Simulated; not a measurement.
# HfO2 (cubic fluorite): molecular dynamics, part 3 of 4

Aim: for HfO2 (cubic fluorite), 5 runs in a chain (molecular dynamics).

DFT PBE, scalar-relativistic, plane waves, PAW.

## 16. Positions and forces

Extended XYZ, with forces in eV/Å:

```xyz
24
Lattice="0.000 5.318 5.318 5.318 0.000 5.318 5.318 5.318 0.000" Properties=species:S:1:pos:R:3:forces:R:3 pbc="T T T" time_fs=150.0 T=2622 dE=5.3694
Hf    0.237   -0.901    0.089   -4.764    0.680    0.348
Hf    2.664    1.636   -0.312    0.053    0.730    0.977
Hf    2.937   -0.877    2.513   -4.317    0.563    3.901
Hf    4.912    2.074    2.674    0.972   -0.765   -0.862
Hf   -0.148    1.824    2.566    0.061   -3.767    3.464
Hf    2.217    4.501    2.231   -1.340    1.062    5.302
Hf    2.447    1.588    5.385    1.567   -2.191   -1.537
Hf    5.026    4.218    5.374    0.203   -0.710   -2.301
O     1.294    0.459    0.875    1.329    2.279    3.699
O     3.111    2.879    1.882    0.854   -3.754   -0.630
O     3.694    0.140    4.194    1.367   -0.959   -2.776
O     7.166    3.617    4.603   -1.814    0.539    1.205
O     1.607    3.306    4.872    1.412    1.729   -1.166
O     3.832    5.573    3.605   -1.145   -0.356    1.747
O     3.537    2.862    6.711    0.003   -0.208    1.731
O     6.280    6.322    6.642    0.450   -1.416    0.475
O     4.123    2.578    4.406    0.922    3.107    1.105
O     6.656    6.554    3.803   -1.468   -1.416   -2.749
O     5.681    3.651    7.298    0.039    0.356   -0.824
O     8.854    5.124    6.595    4.545    4.454   -4.689
O     3.806    5.508    6.498    1.068    1.397   -1.198
O     5.919    9.077    7.416   -0.145   -1.276    0.085
O     6.261    6.702    9.489   -0.360   -1.919   -3.562
O     9.736    7.830    9.787    0.508    1.839   -1.745
24
Lattice="0.000 5.308 5.308 5.308 0.000 5.308 5.308 5.308 0.000" Properties=species:S:1:pos:R:3:forces:R:3 pbc="T T T" time_fs=300.0 T=3010 dE=1.9444
Hf    0.099   -0.190   -0.178   -0.831   -1.983   -2.027
Hf    2.620    1.822   -0.147   -2.269    1.900   -0.538
Hf    2.266   -0.538    2.880    3.409   -1.313   -1.563
Hf    5.099    2.169    2.021    1.238   -3.531    3.105
Hf   -0.459    1.936    2.527   -2.126    0.796   -1.370
Hf    2.741    4.536    2.619   -1.353    0.355    1.905
Hf    2.484    2.052    5.057    2.190   -0.400    0.006
Hf    5.243    4.224    5.437   -2.825    1.246    0.024
O     0.566    1.436    0.548    1.855    2.338    1.546
O     3.527    2.983    1.356   -2.244    2.455   -1.910
O     3.765    0.406    4.280   -1.982    0.418   -1.976
O     6.867    3.695    4.459   -1.012   -0.076    1.555
O     1.905    3.988    4.663   -3.049   -1.057   -1.307
O     3.444    5.811    4.115    4.915   -1.705   -3.284
O     3.300    3.279    6.485    1.003   -1.618   -0.692
O     6.137    6.199    5.613   -0.688    0.962    2.022
O     4.099    2.900    3.794   -0.310    1.173    0.297
O     6.576    6.469    3.171    0.396    1.083    0.762
O     5.867    3.650    7.185    1.876    0.779    0.665
O     8.961    5.855    6.614   -0.238   -0.221    2.347
O     3.448    5.862    6.548    0.593   -0.055    1.603
O     5.746    9.325    7.489    1.147    0.659   -2.500
O     6.532    6.194    8.765   -1.516    0.005   -0.963
O     8.980    8.586    8.793    1.818   -2.210    2.293
24
Lattice="0.000 5.353 5.353 5.353 0.000 5.353 5.353 5.353 0.000" Properties=species:S:1:pos:R:3:forces:R:3 pbc="T T T" time_fs=450.0 T=2831 dE=2.7349
Hf   -0.041   -0.493   -0.217   -1.242    1.092   -4.714
Hf    2.563    2.392   -0.698    2.813   -0.067    2.357
Hf    2.382    0.178    2.015    1.694   -2.844    3.037
Hf    5.295    2.530    2.243   -2.403   -4.276    2.878
Hf   -0.267    2.206    2.608    0.665    0.875   -0.740
Hf    2.188    4.601    2.580    3.299    0.822   -2.463
Hf    2.529    2.044    5.241    4.165    0.564   -2.343
Hf    4.943    4.646    5.356   -2.240    0.191   -0.222
O     1.562    0.963    0.432   -2.248    0.039   -0.657
O     3.399    3.319    1.078   -0.673    1.089   -0.316
O     3.708    0.440    4.227   -0.402    0.650    2.854
O     7.312    3.680    3.332   -1.434   -0.751    0.947
O     1.793    3.872    4.214   -2.043   -2.226    3.664
O     3.891    5.871    4.235   -1.024    2.511   -1.156
O     3.527    3.743    6.474   -0.268    1.426   -0.702
O     6.325    6.833    6.083   -1.154   -1.117    0.102
O     4.160    3.365    3.892    2.156   -0.842    0.010
O     6.864    6.827    3.315   -1.142   -0.642   -0.466
O     6.194    3.567    6.587    0.101   -0.090    1.190
O     8.905    6.809    7.068   -0.512   -2.731   -0.745
O     4.053    6.397    7.112   -0.328   -1.482   -1.512
O     5.721    9.502    6.882    2.153    4.698   -1.129
O     6.175    5.810    8.549   -0.127    2.462    0.491
O     9.861    8.460    9.552    0.196    0.649   -0.363
24
Lattice="0.000 5.314 5.314 5.314 0.000 5.314 5.314 5.314 0.000" Properties=species:S:1:pos:R:3:forces:R:3 pbc="T T T" time_fs=600.0 T=2624 dE=0.4871
Hf    0.235   -0.211   -0.792   -1.744   -0.014    1.603
Hf    2.592    2.498   -0.258    1.183    1.232   -0.438
Hf    2.076   -0.168    2.242    2.381    0.457    1.488
Hf    5.170    2.889    2.262   -0.942   -4.492   -0.537
Hf    0.031    2.484    2.425   -0.676    2.024   -0.836
Hf    2.482    5.233    2.002   -1.554   -1.160   -0.231
Hf    2.838    2.315    5.016   -0.317   -1.412    0.340
Hf    4.620    5.123    4.887    1.426    2.070    0.938
O     1.578    1.159    0.863    0.027    1.496   -0.874
O     3.466    4.008    0.803   -1.940   -1.264    0.391
O     3.196    1.139    3.528    0.320   -0.845   -1.280
O     7.020    3.679    3.581   -1.750   -0.401   -0.517
O     1.467    3.757    3.397    0.525   -0.249    2.237
O     3.120    6.225    3.723    1.905    0.546    0.875
O     3.515    4.001    6.236   -1.303   -0.231   -0.553
O     6.805    6.678    6.249    2.154    1.322   -1.194
O     3.803    3.876    3.328    2.422   -0.264    2.454
O     5.966    6.166    3.360   -1.137   -0.411    1.094
O     6.066    4.009    6.541   -0.028    0.111   -2.511
O     9.665    6.399    5.936   -1.738    2.879    0.941
O     4.375    6.839    6.066   -1.270   -0.587   -0.745
O     5.685    9.658    6.491    3.993    0.096   -0.272
O     6.021    6.566    8.693   -0.621    0.777   -0.497
O     9.731    8.926    9.207   -1.312   -1.679   -1.879
```

## 17. Molecular dynamics

It takes the final geometry of step 12.

input.yaml

```yaml
crystal:
  lattice:
    - [0.0, 5.3140450875, 5.3140450875]
    - [5.3140450875, 0.0, 5.3140450875]
    - [5.3140450875, 5.3140450875, 0.0]
  atoms:
    - { symbol: Hf, position: [-0.116423642, -0.0325267502, 0.0767820877] }
    - { symbol: Hf, position: [-0.0331834885, -0.0154326399, 0.5031884523] }
    - { symbol: Hf, position: [-0.0001033795, 0.4220597762, -0.0314655923] }
    - { symbol: Hf, position: [-0.0017886329, 0.4274092427, 0.5454975424] }
    - { symbol: Hf, position: [0.4589592354, -0.0026923736, 0.0085190596] }
    - { symbol: Hf, position: [0.4471977296, -0.0704958296, 0.5374821937] }
    - { symbol: Hf, position: [0.4227144244, 0.5211965939, 0.0128452097] }
    - { symbol: Hf, position: [0.5071545402, 0.4124613879, 0.4568413371] }
    - { symbol: O, position: [0.0418003462, 0.1205926146, 0.1762847893] }
    - { symbol: O, position: [0.1265466717, 0.0245577201, 0.6276409295] }
    - { symbol: O, position: [0.1384735392, 0.5254936299, 0.0758530766] }
    - { symbol: O, position: [0.022632447, 0.6513023001, 0.6697374522] }
    - { symbol: O, position: [0.5350469019, 0.1041137922, 0.1719343409] }
    - { symbol: O, position: [0.6424468414, 0.0581962191, 0.5289714523] }
    - { symbol: O, position: [0.6324488298, 0.5409955098, 0.1204546739] }
    - { symbol: O, position: [0.5761186355, 0.5998790535, 0.68063591] }
    - { symbol: O, position: [0.3200283517, 0.3063003152, 0.4094409828] }
    - { symbol: O, position: [0.3350157476, 0.2972769127, 0.8253706606] }
    - { symbol: O, position: [0.4218657437, 0.8089717579, 0.3325293702] }
    - { symbol: O, position: [0.2512400154, 0.8658063644, 0.9528658978] }
    - { symbol: O, position: [0.8026681694, 0.3388401996, 0.4843696036] }
    - { symbol: O, position: [0.9845655758, 0.2368860281, 0.8329456367] }
    - { symbol: O, position: [0.8692676907, 0.7666015725, 0.3664084227] }
    - { symbol: O, position: [0.7905034641, 0.9420466654, 0.8891093297] }
scf:
  occupations: { method: gaussian, width: 0.05 }
output:
  forces: true
  stress: true
hamiltonian:
  xc: pbe
basis:
  ecutwfc: 440
kpoints:
  mp_grid: { grid: [2, 2, 2] }
md:
  timestep: 2.0
  n_steps: 300
  ensemble: npt_langevin
  temperature: 2800
  pressure: 0.0
  fix_cell: [shape]
  initial_velocities: maxwell_boltzmann
  seed: 4
```

Command:

```console
dft run input.yaml --threads 8 --pin off --max-ram 10240MiB --backend cpu --events-out ev --progress --plain --runs-dir out
```

Output, shortened:

```text
Warning: md: disabling space-group detection — thermal motion breaks the input geometry's symmetry, so no spatial operation reduces the k-mesh or symmetrises the density; time reversal is kept, so that k and −k are solved as one point where they differ and the mesh holds both, and exact [...]
Warning: RAYON_NUM_THREADS=8 ignored (pool sized by the plan → 8); use --threads N
[...]
Pseudopotentials: kind: paw
Pseudopotential: Hf, paw, valence charge 26, recommended cutoff 420 eV (normal), Hf.paw
Pseudopotential: O, paw, valence charge 6, recommended cutoff 420 eV (normal), O.paw
[...]
md step    47: t =    94.00 fs  T =  2158.1 K  F+E_penalty+E_count = -134884.51481553 eV  E_kin = 6.694979 eV  conserved = -134877.18177264 eV  P_inst = -6.7999 GPa  V = 312.7263 Å³  selection 1  (7 SCF iters)
[...]
md step    59: t =   118.00 fs  T =  1900.0 K  F+E_penalty+E_count = -134882.27949669 eV  E_kin = 5.894406 eV  conserved = -134877.17046457 eV  P_inst = -6.5456 GPa  V = 315.9875 Å³  selection 1  (8 SCF iters)
md step    61: t =   122.00 fs  T =  2013.6 K  F+E_penalty+E_count = -134882.31700560 eV  E_kin = 6.246568 eV  conserved = -134877.17671186 eV  P_inst = -6.9174 GPa  V = 316.0542 Å³  selection 1  (7 SCF iters)
```

## 18. The output, continued

Output, continued, shortened:

```text
md step    63: t =   126.00 fs  T =  2371.6 K  F+E_penalty+E_count = -134882.71207674 eV  E_kin = 7.357356 eV  conserved = -134877.19661913 eV  P_inst = -8.2125 GPa  V = 316.2244 Å³  selection 1  (10 SCF iters)
[...]
md step    97: t =   194.00 fs  T =  2253.7 K  F+E_penalty+E_count = -134881.86837605 eV  E_kin = 6.991614 eV  conserved = -134877.20799441 eV  P_inst = -2.7490 GPa  V = 307.1483 Å³  selection 1  (8 SCF iters)
[...]
md step   197: t =   394.00 fs  T =  2931.9 K  F+E_penalty+E_count = -134883.71711008 eV  E_kin = 9.095502 eV  conserved = -134877.18847936 eV  P_inst = -6.0133 GPa  V = 314.0415 Å³  selection 1  (8 SCF iters)
md step   199: t =   398.00 fs  T =  2656.8 K  F+E_penalty+E_count = -134883.33519666 eV  E_kin = 8.242027 eV  conserved = -134877.18465813 eV  P_inst = -7.0800 GPa  V = 314.0861 Å³  selection 1  (8 SCF iters)
```

## 19. More of the same log

Output, continued, shortened:

```text
md step   201: t =   402.00 fs  T =  2295.3 K  F+E_penalty+E_count = -134883.22359239 eV  E_kin = 7.120480 eV  conserved = -134877.18562539 eV  P_inst = -7.5070 GPa  V = 314.1594 Å³  selection 1  (8 SCF iters)
[...]
md step   225: t =   450.00 fs  T =  2282.5 K  F+E_penalty+E_count = -134883.23134068 eV  E_kin = 7.080869 eV  conserved = -134877.18617884 eV  P_inst = -6.1340 GPa  V = 315.8208 Å³  selection 1  (10 SCF iters)
[...]
  final state: T = 2673.6 K   F+E_penalty+E_count = -134881.59642347 eV   E_kin = 8.294164 eV
  conserved energy: peak-to-peak 4.633e-2 eV (1.931e-3 eV/atom) over 600.0 fs
  cell: V = 294.1973 Å³ at the end; means of 301 rows, the approach among them: V = 307.8593 Å³, P_inst = -1.1530 GPa
  mean static stress (GPa): xx 0.4702  yy -4.6525  zz -7.0277  yz -0.7433  xz 0.5218  xy -0.3780
  the result is of one more SCF, on plane waves selected at the last cell: its energy does not rank with the rows'
```

Wall time 42 min (8 threads of Arm Neoverse N1, shared host); peak memory 2.5 GiB.

## 20. What the atoms did

One step in 12; energies are changes from step 0; msd is the mean square displacement from the start, the centre of mass held:

| time (fs) | T (K) | potential energy change (meV/atom) | conserved energy change (meV/atom) | volume (Å³/atom) | pressure (GPa) | msd O (Å²) | msd Hf (Å²) |
| --- | --- | --- | --- | --- | --- | --- | --- |
| 0.0 | 2683 | 0.0 | 0.00 | 12.51 | 0.8 | 0.000 | 0.000 |
| 24.0 | 1761 | 39.7 | 0.57 | 12.53 | 5.5 | 0.125 | 0.013 |
| 48.0 | 1943 | 13.7 | -0.07 | 12.70 | 5.1 | 0.268 | 0.033 |
| 72.0 | 1761 | 4.4 | 0.51 | 12.85 | -1.4 | 0.301 | 0.058 |
| 96.0 | 2028 | -9.1 | 0.34 | 13.05 | -6.9 | 0.243 | 0.101 |
| 120.0 | 1845 | 78.8 | 0.69 | 13.17 | -6.7 | 0.204 | 0.148 |
| 144.0 | 1723 | 83.6 | 0.35 | 13.20 | -11.4 | 0.224 | 0.194 |
| 168.0 | 2510 | 24.0 | -0.69 | 13.06 | -0.3 | 0.235 | 0.257 |
| 192.0 | 2424 | 82.0 | -1.03 | 12.83 | -3.7 | 0.299 | 0.330 |
| 216.0 | 2503 | 20.2 | -0.73 | 12.51 | 4.1 | 0.288 | 0.338 |
| 240.0 | 2804 | 49.2 | 0.00 | 12.36 | 3.7 | 0.296 | 0.280 |
| 264.0 | 2959 | -5.8 | -0.59 | 12.34 | 2.0 | 0.245 | 0.258 |
| 288.0 | 2768 | -20.0 | -0.32 | 12.38 | 2.5 | 0.258 | 0.225 |
| 312.0 | 2481 | 47.9 | 0.06 | 12.54 | 4.6 | 0.304 | 0.190 |
| 336.0 | 2757 | 38.0 | -0.49 | 12.74 | 1.6 | 0.287 | 0.212 |
| 360.0 | 2393 | 8.5 | 0.28 | 12.99 | 1.7 | 0.305 | 0.266 |
| 384.0 | 2624 | 17.0 | 0.37 | 13.10 | -4.4 | 0.283 | 0.335 |
| 408.0 | 2132 | 49.6 | 0.19 | 13.10 | -5.9 | 0.239 | 0.395 |
| 432.0 | 1852 | 66.1 | -0.01 | 13.11 | 3.8 | 0.297 | 0.429 |
| 456.0 | 2333 | 42.9 | -0.16 | 13.18 | -6.6 | 0.445 | 0.417 |
| 480.0 | 2324 | 26.8 | 0.30 | 13.21 | -7.3 | 0.561 | 0.410 |
| 504.0 | 2027 | 63.0 | 0.25 | 13.15 | -6.5 | 0.689 | 0.402 |
| 528.0 | 2064 | 117.9 | 0.24 | 13.03 | -5.4 | 0.561 | 0.364 |
| 552.0 | 3102 | 34.2 | 0.22 | 12.76 | -1.3 | 0.296 | 0.294 |
| 576.0 | 3339 | 60.1 | -0.22 | 12.45 | -0.4 | 0.307 | 0.235 |
| 600.0 | 2674 | 105.8 | -0.09 | 12.26 | 4.4 | 0.413 | 0.219 |

time (fs), T (K) and a bar:
```
      0.0       2683 ####################
     26.0       1811 #####
     52.0       1527 
     78.0       2187 ###########
    104.0       2284 #############
    130.0       2399 ###############
    156.0       2167 ###########
    182.0       2525 #################
    208.0       2308 #############
    234.0       2841 ######################
    260.0       2838 ######################
    286.0       2658 ###################
    314.0       2240 ############
    340.0       2813 ######################
    366.0       2329 ##############
    392.0       2890 #######################
    418.0       2306 #############
    444.0       2200 ############
    470.0       2129 ##########
    496.0       2297 #############
    522.0       1914 #######
    548.0       3279 ##############################
    574.0       3252 ##############################
    600.0       2674 ####################
```

Pair distribution over the second half of the run:

```
r (Å)  g O–O  g Hf–O  g Hf–Hf
 0.68   0.00    0.00     0.00
 0.84   0.00    0.00     0.00
 1.00   0.00    0.00     0.00
 1.16   0.00    0.00     0.00
 1.32   0.00    0.00     0.00
 1.48   0.00    0.00     0.00
 1.64   0.00    0.01     0.00
 1.80   0.00    0.64     0.00
 1.96   0.00    3.03     0.00
 2.12   0.06    3.97     0.00
 2.28   0.26    2.46     0.00
 2.44   1.05    1.51     0.00
 2.60   1.99    0.95     0.00
 2.76   2.28    0.55     0.00
 2.92   2.00    0.38     0.03
```

First peaks of g(r) (not always the tallest), and, where a minimum follows, the mean number of second-named atoms round a first-named one up to the next minimum:

```csv
pair,peak (Å),height,minimum (Å),neighbours
Hf–O,2.12,4.0,-,-
```

## 21. Frames from the trajectory

Positions (Å) and forces (eV/Å):

```xyz
24
Lattice="0.000 5.407 5.407 5.407 0.000 5.407 5.407 5.407 0.000" Properties=species:S:1:pos:R:3:forces:R:3 pbc="T T T" time_fs=150.0 T=2158 dE=1.1098
Hf    0.135    0.273   -0.436   -0.848   -1.423   -1.138
Hf    2.838    2.996   -0.340   -1.406    0.099   -1.515
Hf    2.254   -0.384    2.269    0.929   -0.339    2.046
Hf    5.173    2.486    1.821    2.062   -0.545    0.655
Hf   -0.003    2.419    2.168   -0.503    2.198   -0.339
Hf    2.065    5.195    2.043   -0.627    1.489   -1.005
Hf    2.758    2.649    4.721   -2.211   -2.639    0.339
Hf    4.864    5.329    4.590    1.897    0.389    2.504
O     1.480    1.497    1.011   -0.221   -1.240   -1.436
O     3.753    4.093    1.066   -1.003   -0.759    0.925
O     3.508    1.212    3.471   -0.663    0.321    0.301
O     6.691    3.685    3.662    1.525    0.695   -1.894
O     1.249    3.650    3.250    2.147    0.022    0.907
O     3.172    5.985    3.641    0.171    1.098   -0.460
O     3.844    4.213    6.812   -0.956   -1.145   -1.857
O     6.714    6.865    6.141    1.441    0.186   -0.016
O     4.050    3.720    3.845    0.672   -1.095   -0.836
O     6.208    6.352    3.486   -1.363    0.700   -1.300
O     6.228    4.210    6.013    1.373   -1.028    1.495
O     9.707    6.547    6.209   -0.295    1.830   -0.454
O     4.139    6.924    5.793   -0.043    0.520    0.549
O     6.468    9.391    6.314   -0.676    1.955   -1.390
O     6.102    6.442    8.426   -1.207   -0.855    2.740
O     9.561    9.240    9.209   -0.196   -0.432    1.178
24
Lattice="0.000 5.305 5.305 5.305 0.000 5.305 5.305 5.305 0.000" Properties=species:S:1:pos:R:3:forces:R:3 pbc="T T T" time_fs=300.0 T=2652 dE=-0.6447
Hf   -0.392    0.159   -0.639    0.924   -0.863    1.664
Hf    2.296    3.038   -0.275    0.065   -1.236   -0.097
Hf    2.342    0.105    1.722   -0.712    0.391   -0.764
Hf    5.069    2.734    1.835   -1.268    0.443    1.339
Hf   -0.271    2.781    2.350    0.691   -2.381   -0.410
Hf    1.989    5.542    1.922    1.313   -0.178    3.254
Hf    2.590    2.523    4.598   -1.962    0.532   -0.534
Hf    4.765    4.983    4.254   -3.096    4.466    2.516
O     1.202    1.478    0.769    2.270   -0.326   -0.807
O     3.240    4.538    0.584    0.838    0.812    0.646
O     3.107    0.999    3.255    0.921    1.043    2.540
O     6.544    4.521    3.913    1.873   -2.980   -1.342
O     1.513    4.252    3.768   -1.369    0.904   -0.498
O     3.314    6.431    3.270    0.846   -0.239   -0.133
O     3.554    4.141    5.970    0.136    1.421   -0.848
O     6.624    7.229    6.321    3.105   -2.298   -1.138
O     3.812    3.654    3.255    1.013   -0.434   -0.418
O     6.071    6.987    3.733   -1.643   -0.026   -0.704
O     6.331    3.858    6.520   -0.845    1.090   -0.827
O     9.531    7.147    5.902   -2.197   -1.437   -1.224
O     3.898    6.953    6.129   -2.179   -0.708   -2.220
O     5.918    9.602    6.269    0.074    1.519    0.585
O     5.542    6.731    8.644    2.475    0.658   -1.161
O     9.330    9.216    8.864   -1.274   -0.173    0.583
24
Lattice="0.000 5.405 5.405 5.405 0.000 5.405 5.405 5.405 0.000" Properties=species:S:1:pos:R:3:forces:R:3 pbc="T T T" time_fs=450.0 T=2283 dE=0.9054
Hf   -0.776    0.194   -0.679    1.372    0.885   -0.541
Hf    2.026    3.526   -0.723    1.880   -1.323    0.877
Hf    2.594    0.510    1.492   -0.642    3.064    3.916
Hf    5.491    2.885    1.878    0.656   -1.000   -0.109
Hf   -0.288    2.921    2.051   -0.345   -2.835    2.099
Hf    2.152    5.557    2.253    0.670    2.603    0.704
Hf    2.619    2.913    4.377   -0.646   -2.458    1.042
Hf    4.994    5.370    4.568   -1.759    3.858   -0.964
O     1.828    2.182    0.852   -0.329    0.367   -1.174
O     2.925    5.155    0.401    0.705   -1.865   -2.005
O     3.506    1.059    3.286   -1.134    1.234   -1.099
O     6.115    4.326    3.393    4.565   -1.849    0.413
O     1.113    4.100    3.384    0.528   -0.498    0.086
O     3.787    6.726    2.955   -0.758   -2.029    0.125
O     3.068    4.369    5.967    0.974   -1.083   -2.694
O     7.050    7.311    6.539    0.122    1.284   -0.798
O     3.986    3.935    3.346   -3.134    0.081   -0.531
O     6.242    6.775    3.288    0.463    1.380    0.462
O     6.058    4.399    6.258   -1.157    0.737   -1.863
O     9.700    7.635    5.462    1.119   -1.331    1.075
O     4.586    6.843    6.194   -2.452   -0.935   -0.763
O     5.588   10.066    6.234    0.938   -0.872    0.142
O     6.397    6.714    8.928   -1.221    1.349    0.615
O     9.189    9.192    8.866   -0.415    1.236    0.984
24
Lattice="0.000 5.279 5.279 5.279 0.000 5.279 5.279 5.279 0.000" Properties=species:S:1:pos:R:3:forces:R:3 pbc="T T T" time_fs=600.0 T=2674 dE=2.5403
Hf   -0.400    0.220   -0.914    2.510    2.078    1.072
Hf    2.532    2.763   -0.711   -2.326    1.053   -1.710
Hf    2.562    0.175    1.932   -0.795    0.812   -1.140
Hf    5.315    3.208    1.574   -3.828   -3.542    2.829
Hf   -0.097    2.923    2.019   -0.587   -1.576   -1.426
Hf    2.133    5.892    1.923    0.168   -3.999    0.653
Hf    2.289    2.685    4.521    1.529    0.422   -1.963
Hf    4.746    4.971    4.289    3.887    3.286    3.306
O     1.816    1.934    0.867   -1.072   -0.688    0.199
O     3.898    3.903   -0.044    1.294    0.063    3.258
O     3.431    1.704    2.889   -0.419    1.196    3.467
O     6.546    4.119    3.227    0.031   -0.866   -0.699
O     0.929    4.031    3.365    3.449    0.337    0.803
O     3.350    7.221    2.680    2.517   -0.063    3.538
O     3.397    4.186    5.694   -0.229   -0.911   -1.879
O     7.134    7.602    6.465   -1.872    0.747   -5.589
O     3.872    4.454    2.657   -1.986   -0.399   -1.350
O     5.939    6.721    3.261    0.615    0.315    0.773
O     6.258    4.342    5.542    0.968   -0.434    2.756
O     9.560    7.043    5.528   -0.911   -0.430   -0.327
O     4.498    6.385    5.794   -0.471    1.951   -0.667
O     6.238    9.877    6.131   -0.034    3.463   -3.827
O     6.117    6.766    8.360   -0.724   -1.057    2.077
O     9.231    9.785    8.352   -1.715   -1.760   -4.155
```

(Part 3 of 4 ends here.)
